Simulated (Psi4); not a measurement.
# A workflow on GaH2OF (SMILES [OH][GaH][F])

Aim: a series of 16 runs (M06-2X/def2-SVP, UM06-2X/def2-SVP) of FGaH2O and its partners. 

The results are computed with Psi4 1.11.

## 1. The system as given

GaH2OF has 5 atoms, charge 0, and is taken as a singlet. SMILES: `[OH][GaH][F]`. The coordinates come from a PBE0-D4/def2-TZVP relaxation. This is one conformer, not always the lowest.

Bond lengths: O1–Ga2 1.771 Å, Ga2–F3 1.746 Å, O1–H4 0.959 Å, Ga2–H5 1.545 Å. Angles: O1–Ga2–F3 111.1°, O1–Ga2–H5 128.8°, F3–Ga2–H5 120.0°, Ga2–O1–H4 114.5°.

## 2. The energy at M06-2X/def2-SVP (density fitting) (run 1)

The input, calc.py:

```python
import psi4

psi4.set_memory('1600 MB')
psi4.set_num_threads(1)
psi4.core.set_output_file('output.dat', False)

geom = psi4.geometry("""
0 1
O     -1.130400    -0.588700    -0.283800
Ga     0.383700     0.280500     0.015600
F      0.438300     1.777800    -0.881200
H     -1.210600    -1.420700     0.187200
H      1.569000    -0.122600     0.920900
symmetry c1
""")

psi4.set_options(dict(reference='rks'))

e_tot = psi4.energy("m06-2x/def2-SVP")
print(f'total energy {e_tot:.8f} hartree = {e_tot * 27.211386:.5f} eV')
for k, v in sorted(psi4.core.scalar_variables().items()):
    print(f'{k:45s} {v:18.10f}')
```

Command:

```sh
$ python calc.py
```

output.dat (excerpt; [...] marks lines left out):

```text
[...]
  Running in c1 symmetry.
[...]
  Nuclear repulsion =  198.339104248547613
[...]
  Multiplicity = 1
[...]
  Nalpha       = 25
  Nbeta        = 25
[...]
    Number of basis functions: 70
[...]
   @DF-RKS iter   1: -2099.25413969094279   -2.59075e+00   3.42396e-02 DIIS/ADIIS
[...]
   @DF-RKS iter  10: -2100.73353539282652   -7.23458e-09   1.99773e-07 DIIS
[...]
    Orbital Energies [Eh]
    ---------------------
    Doubly Occupied:
       1A   -374.720926     2A    -46.629918     3A    -41.401036
       4A    -41.396773     5A    -41.396400     6A    -25.189810
       7A    -19.630388     8A     -5.785439     9A     -4.065884
      10A     -4.056753    11A     -4.055468    12A     -1.235772
      13A     -1.100405    14A     -1.027833    15A     -1.025534
      16A     -1.025196    17A     -1.017409    18A     -1.001054
      19A     -0.581232    20A     -0.515231    21A     -0.466911
      22A     -0.466470    23A     -0.453758    24A     -0.398947
      25A     -0.394077
[...]
  @DF-RKS Final Energy: -2100.73353539282652
   => Energetics <=
    Nuclear Repulsion Energy =            198.3391042485476135
    One-Electron Energy =               -3324.2820125463194927
    Two-Electron Energy =                1070.1587274302682999
    DFT Exchange-Correlation Energy =     -44.9493545253231588
    Empirical Dispersion Energy =           0.0000000000000000
    VV10 Nonlocal Energy =                  0.0000000000000000
    Total Energy =                      -2100.7335353928265249
[...]
 Multipole Moments:
 ------------------------------------------------------------------------------------
     Multipole            Electronic (a.u.)      Nuclear  (a.u.)        Total (a.u.)
 ------------------------------------------------------------------------------------
 L = 1.  Multiply by 2.5417464519 to convert [e a0] to [Debye]
 Dipole X            :          2.0492093           -1.6910212            0.3581880
 Dipole Y            :          1.6878858           -2.7318160           -1.0439302
 Dipole Z            :          0.0883236            0.7562426            0.8445661
 Magnitude           :                                                    1.3897413
[...]
```

Standard output:

```text
total energy -2100.73353539 hartree = -57163.87111 eV
CURRENT ENERGY                                  -2100.7335353928
CURRENT REFERENCE ENERGY                        -2100.7335353928
DD SOLVATION ENERGY                                 0.0000000000
DFT FUNCTIONAL TOTAL ENERGY                     -2100.7335353928
DFT TOTAL ENERGY                                -2100.7335353928
DFT VV10 ENERGY                                     0.0000000000
DFT XC ENERGY                                     -44.9493545253
GRID ELECTRONS ALPHA                               25.0000325864
GRID ELECTRONS BETA                                25.0000325864
GRID ELECTRONS TOTAL                               50.0000651728
NUCLEAR REPULSION ENERGY                          198.3391042485
ONE-ELECTRON ENERGY                             -3324.2820125463
PCM POLARIZATION ENERGY                             0.0000000000
PE ENERGY                                           0.0000000000
SCF ITERATION ENERGY                            -2100.7335353928
SCF ITERATIONS                                     10.0000000000
SCF TOTAL ENERGY                                -2100.7335353928
TWO-ELECTRON ENERGY                              1070.1587274303
XC GRID RADIAL POINTS                              75.0000000000
XC GRID SPHERICAL POINTS                          302.0000000000
XC GRID TOTAL POINTS                           109274.0000000000
```

Wall time 5.1 s (1 thread of Intel Xeon 6975P-C (Granite Rapids), shared host); peak memory 0.65 GiB.

## 3. The distorted shape: the energy at M06-2X/def2-SVP (density fitting) (run 2)

The input, fgah2o.inp:

```
memory 1600 MB

molecule mol {
  0 1
  O     -2.15888171    -1.34833849    -0.40278379
  Ga     0.70235262     0.29421146     0.16300022
  F      0.80553167     3.12369839    -1.53170617
  H     -2.28770245    -2.68473391     0.35375673
  H      2.94224499    -0.46753714     1.87376928
  units bohr
  symmetry c1
}

set {
  basis def2-SVP
}

energy('m06-2x')
print_variables()
```

Command:

```sh
$ psi4 -i fgah2o.inp -o fgah2o.out -n 1
```

fgah2o.out (excerpt; [...] marks lines left out):

```text
[...]
  Running in c1 symmetry.
[...]
  Nuclear repulsion =  199.486276975824751
[...]
  Multiplicity = 1
[...]
  Nalpha       = 25
  Nbeta        = 25
[...]
    Number of basis functions: 70
[...]
   @DF-RKS iter   1: -2099.23437406650282   -2.51609e+00   3.42406e-02 ADIIS/DIIS
[...]
   @DF-RKS iter  10: -2100.70289759558682   -6.23641e-09   1.79835e-07 DIIS
[...]
    Orbital Energies [Eh]
    ---------------------
    Doubly Occupied:
       1A   -374.723315     2A    -46.632295     3A    -41.403422
       4A    -41.399144     5A    -41.398782     6A    -25.191137
       7A    -19.616955     8A     -5.787759     9A     -4.068229
      10A     -4.059109    11A     -4.057725    12A     -1.237101
      13A     -1.135595    14A     -1.030213    15A     -1.028377
      16A     -1.027466    17A     -1.020199    18A     -1.011588
      19A     -0.605130    20A     -0.520770    21A     -0.468718
      22A     -0.468235    23A     -0.456691    24A     -0.404651
      25A     -0.397976
[...]
  @DF-RKS Final Energy: -2100.70289759558682
   => Energetics <=
    Nuclear Repulsion Energy =            199.4862769758247509
    One-Electron Energy =               -3326.2615935288786204
    Two-Electron Energy =                1071.0561957433528733
    DFT Exchange-Correlation Energy =     -44.9837767858859436
    Empirical Dispersion Energy =           0.0000000000000000
    VV10 Nonlocal Energy =                  0.0000000000000000
    Total Energy =                      -2100.7028975955868191
[...]
 Multipole Moments:
 ------------------------------------------------------------------------------------
     Multipole            Electronic (a.u.)      Nuclear  (a.u.)        Total (a.u.)
 ------------------------------------------------------------------------------------
 L = 1.  Multiply by 2.5417464519 to convert [e a0] to [Debye]
 Dipole X            :          2.0697281           -1.6791007            0.3906274
 Dipole Y            :          1.6259348           -2.6081523           -0.9822175
 Dipole Z            :          0.1380504            0.6862355            0.8242858
 Magnitude           :                                                    1.3404432
[...]
```

Wall time 4.8 s (1 thread of Intel Xeon 6975P-C (Granite Rapids), shared host); peak memory 0.66 GiB.

Runs 3 to 8 aren't shown in full; the table further down has their settings and results.

## 4. The distorted shape: a single-point energy at UM06-2X/def2-SVP (density fitting) (run 9)

The input, job.in:

```
memory 1600 MB

molecule {
  O
  Ga 1 1.771341
  F 2 1.746178 1 111.14217
  H 1 1.727 2 114.45664 3 -179.98694
  H 2 1.54499 3 120.04423 1 -179.99747
  symmetry c1
}

set basis def2-SVP
set reference uks
set guess_mix true

set reference uhf
set stability_analysis follow
set max_attempts 5
energy("scf")
set reference uks
set stability_analysis none
set guess read
set guess_mix false

E, wfn = energy("m06-2x", return_wfn=True)
```

Command:

```sh
$ psi4 job.in job.out -n 1
```

job.out (excerpt; [...] marks lines left out):

```text
[...]
  Running in c1 symmetry.
[...]
  Nuclear repulsion =  194.719544027032441
[...]
  Multiplicity = 1
[...]
  Nalpha       = 25
  Nbeta        = 25
[...]
    Number of basis functions: 70
[...]
   @DF-UHF iter   1: -2096.87186290897353   -3.67770e+00   3.15545e-02 ADIIS/DIIS
[...]
   @DF-UKS iter  12: -2100.58063994038093   -1.42943e-07   9.20051e-07 DIIS
[...]
   @S^2 Observed:                1.592630308E-01
[...]
    Orbital Energies [Eh]
    ---------------------
    Alpha Occupied:
       1A   -374.718203     2A    -46.627495     3A    -41.398438
       4A    -41.394370     5A    -41.393979     6A    -25.190724
       7A    -19.668505     8A     -5.783110     9A     -4.063247
      10A     -4.054326    11A     -4.053520    12A     -1.236695
      13A     -1.072371    14A     -1.025155    15A     -1.022981
      16A     -1.022668    17A     -1.015304    18A     -0.976627
      19A     -0.541810    20A     -0.478476    21A     -0.467605
      22A     -0.456567    23A     -0.437014    24A     -0.398387
      25A     -0.392919
    Alpha Virtual:
[...]
  @DF-UKS Final Energy: -2100.58063994038093
   => Energetics <=
    Nuclear Repulsion Energy =            194.7195440270324411
    One-Electron Energy =               -3317.2023302838433665
    Two-Electron Energy =                1066.7676235601977623
    DFT Exchange-Correlation Energy =     -44.8654772437676073
    Empirical Dispersion Energy =           0.0000000000000000
    VV10 Nonlocal Energy =                  0.0000000000000000
    Total Energy =                      -2100.5806399403809337
[...]
 Multipole Moments:
 ------------------------------------------------------------------------------------
     Multipole            Electronic (a.u.)      Nuclear  (a.u.)        Total (a.u.)
 ------------------------------------------------------------------------------------
 L = 1.  Multiply by 2.5417464519 to convert [e a0] to [Debye]
 Dipole X            :         -0.0002990            0.0004136            0.0001145
 Dipole Y            :         -1.1953208            2.6489749            1.4536541
 Dipole Z            :          2.8443830           -2.9729895           -0.1286065
 Magnitude           :                                                    1.4593320
[...]
```

Run time: 8.7 s. Hardware: 1 thread of Intel Xeon 6975P-C (Granite Rapids), shared host; peak memory 0.63 GiB.

Runs 10 to 15 aren't shown in full; the table further down has their settings and results.

[end of part 1 of 2]
